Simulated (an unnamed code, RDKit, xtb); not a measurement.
# C4H8BFS: ranking a sample of isomers, part 2 of 2

Which of a sample of isomers of C4H8BFS is the most stable in the gas at 298.15 K, and what are its properties? The sample is small against all isomers, and the most stable one of this formula need not be in it.

xtb, the unnamed code and PySCF; isolated molecules.

## Step 10: c617a at MP2/def2-TZVPP

input.yaml reads:

```yaml
basis:
  gaussian: {orbitals: def2-TZVPP}
crystal:
  periodic: [false, false, false]
  atoms:
    - {symbol: C, position_ang: [0.598038, 1.382225, 0.862417]}
    - {symbol: C, position_ang: [0.074091, 0.373127, 0.135888]}
    - {symbol: C, position_ang: [-1.347115, -0.088984, 0.312198]}
    - {symbol: C, position_ang: [1.839174, -2.080271, -2.943930]}
    - {symbol: B, position_ang: [0.996274, -0.317122, -0.913417]}
    - {symbol: F, position_ang: [2.265713, 0.081800, -1.079028]}
    - {symbol: S, position_ang: [0.376142, -1.671626, -1.931586]}
    - {symbol: H, position_ang: [0.012315, 1.917353, 1.620843]}
    - {symbol: H, position_ang: [1.635113, 1.703293, 0.718983]}
    - {symbol: H, position_ang: [-1.876615, 0.489055, 1.085158]}
    - {symbol: H, position_ang: [-1.384758, -1.155646, 0.592018]}
    - {symbol: H, position_ang: [-1.911666, -0.001792, -0.631849]}
    - {symbol: H, position_ang: [1.555991, -2.913958, -3.599501]}
    - {symbol: H, position_ang: [2.678401, -2.386121, -2.305007]}
    - {symbol: H, position_ang: [2.139161, -1.219335, -3.556272]}
correlation: {method: mp2, frozen_orbitals: {B: 1, C: 1, S: 5, H: 0, F: 1}}
```

On the command line:

```console
$ dft run input.yaml --threads 4 --pin off --max-ram 7830MiB --events-out events.jsonl --progress --plain --runs-dir runs
```

The program printed:

```text
Warning: RAYON_NUM_THREADS=4 ignored (pool sized by the plan → 4); use --threads N
Functional definition: HF
  name "HF"
  exchange = exact_x
  correlation = 0
2020 factors; integrals over basis functions are off by at most 1.0e-3 eV
mean field evaluation 1: about -18444.2644 eV, gradient 4.1e1 eV
mean field evaluation 2: about -18444.5812 eV, gradient 4.1e1 eV
mean field evaluation 4: about -18448.8976 eV, gradient 4.9e0 eV
mean field evaluation 8: about -18448.9750 eV, gradient 3.1e-1 eV
mean field evaluation 16: about -18448.9755 eV, gradient 1.7e-6 eV
mean field -18448.97554699 eV, -677.9873461873 hartree, gradient 1.7e-6 eV, S^2 0.000000; 0 other end points of the search recorded, 0 dependent functions left out; unrestricted orbitals would lower it
11 core orbitals not correlated: weight in the atoms' cores, before any rotation towards them, 1.000 or more for the frozen orbitals, at most 0.000 for the correlated occupied ones
reference -18448.97554699 eV, -677.9873461873 hartree; 20, 20 occupied and 309, 309 virtual orbitals, 2020 factors
second order -32.42215583 eV of doubles, -0.00000000 eV of singles
Total energy: -18481.39770283 eV, -679.1788384376 hartree
```

It took 9.6 s on 4 threads of Arm Neoverse V1, shared host; peak memory 1.1 GiB.

## Step 11: c974b at CCSD(T)/def2-SVP

input.yaml reads:

```yaml
basis:
  gaussian:
    orbitals: def2-SVP
crystal:
  periodic: [false, false, false]
  atoms:
    - {symbol: C, position_ang: [-0.544614, 0.462194, -0.743648]}
    - {symbol: C, position_ang: [-1.938799, -0.002685, -0.310590]}
    - {symbol: C, position_ang: [-1.860831, -0.282313, 1.188124]}
    - {symbol: C, position_ang: [-0.118732, 1.546453, 0.260679]}
    - {symbol: B, position_ang: [-0.379991, 0.923960, -2.232209]}
    - {symbol: F, position_ang: [-1.358319, 0.708250, -3.105217]}
    - {symbol: S, position_ang: [-0.785875, 1.032778, 1.901138]}
    - {symbol: H, position_ang: [0.615840, 1.474237, -2.652081]}
    - {symbol: H, position_ang: [0.162373, -0.388197, -0.620284]}
    - {symbol: H, position_ang: [-2.272619, -0.893012, -0.869016]}
    - {symbol: H, position_ang: [-2.673085, 0.798920, -0.504802]}
    - {symbol: H, position_ang: [-2.844271, -0.247048, 1.681186]}
    - {symbol: H, position_ang: [-1.410151, -1.268859, 1.387488]}
    - {symbol: H, position_ang: [0.974672, 1.653469, 0.324598]}
    - {symbol: H, position_ang: [-0.541956, 2.532128, 0.000165]}
correlation:
  method: ccsd_t
  frozen_orbitals: {B: 1, C: 1, S: 5, H: 0, F: 1}
```

On the command line:

```console
$ dft run input.yaml --threads 4 --pin off --max-ram 7830MiB --events-out events.jsonl --progress --plain --runs-dir runs
```

The program printed, shortened:

```text
Warning: RAYON_NUM_THREADS=4 ignored (pool sized by the plan → 4); use --threads N
[... 2 set-up lines as earlier in the session ...]
[...]
1431 factors; integrals over basis functions are off by at most 1.4e-3 eV
[...]
mean field -18435.67091783 eV, -677.4984100836 hartree, gradient 7.3e-6 eV, S^2 0.000000; 0 other end points of the search recorded, 0 dependent functions left out
11 core orbitals not correlated: weight in the atoms' cores, before any rotation towards them, 1.000 or more for the frozen orbitals, at most 0.000 for the correlated occupied ones
reference -18435.67091783 eV, -677.4984100836 hartree; 20, 20 occupied and 111, 111 virtual orbitals, 1431 factors
second order -25.95801406 eV of doubles, -0.00000000 eV of singles
cycle   1  -26.95540848 eV  change    -1.0e0 eV  update   1.1e-1
[...]
cycle   9  -27.77172782 eV  change   -5.2e-6 eV  update   2.0e-5
perturbative correction -0.85145001 eV, -0.0312902106 hartree
Total energy: -18464.29409565 eV, -678.5502924672 hartree
```

Wall time 28 s (4 threads of Arm Neoverse V1, shared host); peak memory 1.2 GiB.

For c617a the log finds that unrestricted Hartree-Fock orbitals lie lower, a sign to watch the closed-shell reference there.

## Step 12: The ranking

Energies in kcal/mol from c617a; G adds the thermal terms to the CCSD(T)/def2-SVP + MP2/def2-TZVPP - MP2/def2-SVP energy. The columns left of the relaxed level are at the tight-binding geometries.

| label | SMILES | spin | GFN2-xTB | HF/STO-3G | r2SCAN-D4/def2-SVP | r2SCAN-D4/def2-SVP, relaxed | HF/def2-SVP | MP2/def2-SVP | CCSD(T)/def2-SVP + MP2/def2-TZVPP - MP2/def2-SVP | G | share at equilibrium | T1 |
| --- | --- | --- | --- | --- | --- | --- | --- | --- | --- | --- | --- | --- |
| c617a | C=C(C)B(F)SC | singlet | 0.0 | 0.0 | 0.0 | 0.0 | 0.0 | 0.0 | 0.0 | 0.0 | 100.0 % | 0.012 |
| c974b | FB[C@@H]1CCSC1 | singlet | -10.0 | -13.6 | 16.5 | 16.3 | 18.0 | 13.6 | 14.5 | 17.4 | < 0.1 % | 0.011 |
| c438a | F[C@@H]1CCCBS1 | singlet | 6.3 | 4.3 | 33.5 | 29.0 | 34.7 | 31.1 | 31.3 | 35.5 | < 0.1 % | 0.012 |

Lowest found: c617a, `C=C(C)B(F)SC`, a singlet. Bond lengths: C1–C2 1.349 Å, C2–C3 1.505 Å, C2–B5 1.558 Å, B5–F6 1.341 Å, C4–S7 1.825 Å, B5–S7 1.804 Å, C1–H8 1.098 Å, C1–H9 1.095 Å, C3–H10 1.101 Å, C3–H11 1.103 Å, C3–H12 1.103 Å, C4–H13 1.098 Å, C4–H14 1.098 Å, C4–H15 1.098 Å. Some angles: C1–C2–C3 122.2°, C1–C2–B5 117.7°, C3–C2–B5 120.1°, C2–B5–F6 120.8°, C2–B5–S7 120.6°, F6–B5–S7 118.6°, C4–S7–B5 101.9°, C2–C1–H8 122.0°, C2–C1–H9 121.1°, C2–C3–H10 112.0°.

```xyz
15

C     0.5980    1.3822    0.8624
C     0.0741    0.3731    0.1359
C    -1.3471   -0.0890    0.3122
C     1.8392   -2.0803   -2.9439
B     0.9963   -0.3171   -0.9134
F     2.2657    0.0818   -1.0790
S     0.3761   -1.6716   -1.9316
H     0.0123    1.9174    1.6208
H     1.6351    1.7033    0.7190
H    -1.8766    0.4891    1.0852
H    -1.3848   -1.1556    0.5920
H    -1.9117   -0.0018   -0.6318
H     1.5560   -2.9140   -3.5995
H     2.6784   -2.3861   -2.3050
H     2.1392   -1.2193   -3.5563
```

## Step 13: What came out

The summary covers parts 1 to 2.

```
                                 quantity                                                                     value
                   lowest structure found                                                     C=C(C)B(F)SC, singlet
                            next finalist                        FB[C@@H]1CCSC1, singlet, 17.4 kcal/mol higher in G
share at equilibrium, among the finalists                                                                   100.0 %
                                   funnel  36 starts, 34 minima at GFN2-xTB, 11 screening runs, 3 relaxed, 3 ranked
```

What this shows: The lowest structure found is `C=C(C)B(F)SC`. Among the finalists first place is clear (17.4 kcal/mol); structures outside the list aren't covered. r2SCAN-D4/def2-SVP, r2SCAN-D4/def2-SVP, relaxed, HF/def2-SVP and MP2/def2-SVP already put its bonding pattern lowest among the structures in one piece; GFN2-xTB and HF/STO-3G favour the singlet FB[C@@H]1CCSC1. 2 minima inside the window were never screened. The search is not exhaustive (a finite list of starts, one conformer a finalist), so a lower isomer can't be ruled out. Only 14 drawn patterns were tried, so whole families of isomers are missing, and the result ranks this sample alone. The lowest isomer need not be the one that is made and kept in a bottle, which depends on barriers.
